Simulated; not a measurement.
**doublet SnTe+: levels of theory compared**

Aim: a comparison of 6 runs (U-revPBE/STO-3G, U-wB97X/STO-3G, UB3LYP/STO-3G, UBHLYP/STO-3G, UBCCD(T)/STO-3G, UCCSD(T)/STO-3G) of doublet SnTe+. 

Program for the calculation: unnamed code.

## 1. The molecule

The species is SnTe+ (2 atoms), meant as a doublet with charge +1. As SMILES of the parent species, `[Sn][Te]`. Geometry: relaxed at PBE0-D4/def2-TZVP. That shape belongs to the parent species and isn't relaxed for this state.

Bond lengths: Sn1–Te2 2.518 Å.

## 2. A single-point energy at U-revPBE/STO-3G (run 1)

Input file in.yaml:

```yaml
crystal:
  periodic: [false, false, false]
  atoms:
    - {symbol: Sn, position_ang: [0.000000, 0.000000, 0.009440]}
    - {symbol: Te, position_ang: [-0.000000, -0.000000, 2.527330]}
basis:
  gaussian:
    orbitals: STO-3G
total_charge: 1
magnetization:
  spin_polarized: true
  initial_magnetization: 1
hamiltonian:
  xc: {name: revPBE}
accuracy: high
```

The run is started by

```console
$ dft run in.yaml --threads 1 --pin off --max-ram 3480MiB --events-out events.jsonl --progress --plain --runs-dir runs
```

Standard output:

```text
Warning: RAYON_NUM_THREADS=1 ignored (pool sized by the plan → 1); use --threads N
Functional definition: revPBE
  name "revPBE"
  parameter kappa = 1.245
  parameter beta = 0.06672455060314922
  exchange = pbe_x(kappa = kappa, mu = beta*pi^2/3)
  correlation = pbe_c(beta = beta)
827 factors; integrals over basis functions are off by at most 4.7e-9 eV
mean field evaluation 1: about -340506.0915 eV, gradient 2.1e1 eV
mean field evaluation 2: about -340433.2715 eV, gradient 5.4e1 eV
mean field evaluation 4: about -340512.4566 eV, gradient 1.1e1 eV
mean field evaluation 8: about -340513.9712 eV, gradient 5.9e-2 eV
mean field evaluation 16: about -340513.9673 eV, gradient 1.9e-5 eV
mean field evaluation 32: about -340513.8107 eV, gradient 1.0e0 eV
mean field -340513.96727289 eV, -12513.6574886220 hartree, gradient 4.9e-8 eV, S^2 0.760573; 6 other end points of the search recorded, 0 dependent functions left out
reference -340513.96727520 eV, -12513.6574887066 hartree; 51, 50 occupied and 3, 4 virtual orbitals, 827 factors
Total energy: -340513.96727520 eV, -12513.6574887066 hartree
```

Wall time 6 s (1 thread of AMD EPYC 9R14 (Zen 4), shared host); peak memory 0.17 GiB.

## 3. A single-point energy at U-wB97X/STO-3G (run 2)

Input file in.yaml:

```yaml
crystal:
  periodic: [false, false, false]
  atoms:
    - {symbol: Sn, position_ang: [0.000000, 0.000000, 0.009440]}
    - {symbol: Te, position_ang: [-0.000000, -0.000000, 2.527330]}
basis:
  gaussian: {orbitals: STO-3G}
total_charge: 1
magnetization: {spin_polarized: true, initial_magnetization: 1}
hamiltonian: {xc: {name: wB97X}}
accuracy: high
```

The run is started by

```console
$ dft run in.yaml --threads 1 --pin off --max-ram 3480MiB --events-out events.jsonl --progress --plain --runs-dir runs
```

Standard output, cut to the lines that bear on the results:

```text
Warning: RAYON_NUM_THREADS=1 ignored (pool sized by the plan → 1); use --threads N
Functional definition: wB97X
  name "wB97X"
[...]
      + exact_x_lr(omega)
[...]
      + integral(e_c_pw_opposite_spin*poly(b97_u_opposite, 1, cos1, cos2, cos3, cos4))
827 factors; integrals over basis functions are off by at most 4.7e-9 eV
136 factors; integrals over basis functions are off by at most 1.9e-9 eV
[...]
mean field -340541.42799627 eV, -12514.6666515927 hartree, gradient 5.4e-8 eV, S^2 0.775674; 8 other end points of the search recorded, 0 dependent functions left out
reference -340541.42799479 eV, -12514.6666515383 hartree; 51, 50 occupied and 3, 4 virtual orbitals, 827 factors
Total energy: -340541.42799479 eV, -12514.6666515383 hartree
```

It took 47 s on 1 thread of AMD EPYC 9R14 (Zen 4), shared host; peak memory 0.65 GiB.

Runs 3 to 5 aren't shown in full; the table further down has their settings and results.

## 4. The energy at UCCSD(T)/STO-3G (run 6)

Input file molecule.yaml:

```yaml
crystal:
  periodic: [false, false, false]
  atoms:
    - {symbol: Sn, position_ang: [0.000000, 0.000000, 0.009440]}
    - {symbol: Te, position_ang: [-0.000000, -0.000000, 2.527330]}
basis:
  gaussian: {orbitals: STO-3G}
total_charge: 1
magnetization: {spin_polarized: true, initial_magnetization: 1}
correlation: {method: ccsd_t, frozen_orbitals: {Sn: 18, Te: 18}}
accuracy: high
scf: {omitted_lower_state_checks: [cluster_reference, increment]}
```

The run is started by

```console
$ dft run molecule.yaml --threads 1 --pin off --max-ram 3480MiB --events-out events.jsonl --progress --plain --runs-dir runs
```

Standard output:

```text
Warning: RAYON_NUM_THREADS=1 ignored (pool sized by the plan → 1); use --threads N
[... 23 lines left out ...]
36 core orbitals not correlated: weight in the atoms' cores, before any rotation towards them, 1.000 or more for the frozen orbitals, at most 0.000 for the correlated occupied ones
[... 44 lines left out ...]
Total energy: -340423.30427527 eV, -12510.3256849129 hartree
Checks for a lower state left out: cluster_reference, increment
```

Run time: 34 s. Hardware: 1 thread of AMD EPYC 9R14 (Zen 4), shared host; peak memory 0.25 GiB.

## 5. All runs side by side

| run | level | frozen core orbitals | energy (Eh) | ⟨S²⟩ | wall time |
| --- | --- | --- | --- | --- | --- |
| 1 | U-revPBE/STO-3G | – | -12513.657489 | 0.761 | 6 s |
| 2 | U-wB97X/STO-3G | – | -12514.666652 | 0.776 | 47 s |
| 3 | UB3LYP/STO-3G | – | -12514.341834 | 0.758 | 9 s |
| 4 | UBHLYP/STO-3G | – | -12514.732574 | 0.795 | 11 s |
| 5 | UBCCD(T)/STO-3G | 36 | -12510.325854 | 1.021 | 29 s |
| 6 | UCCSD(T)/STO-3G | 36 | -12510.325685 | 1.021 | 34 s |

## 6. Summary of results

```
                                           quantity            value
                                run 6: total energy  -12510.32568 Eh
run 6: correlation energy (36 core orbitals frozen)        -50.9 mEh
                              run 6: (T) correction        -2.53 mEh
           run 6: ⟨S²⟩ of the reference determinant            1.021
                               run 6: T1 diagnostic            0.067
```

**Reading.** Totals of different functionals can't be ranked against each other. In run 6 the T1 diagnostic is large, so a single reference may not serve. In runs 1, 2, 3, 4, 5, 6 the basis is minimal, so dipoles, gaps and forces are rough. In runs 1, 2, 3, 4, 5, 6 relativity is left out where basis or elements ask for it. Spin contamination of the reference: run 5 ⟨S²⟩ = 1.02, run 6 ⟨S²⟩ = 1.02. All runs together took 2.3 min, the longest 47 s.
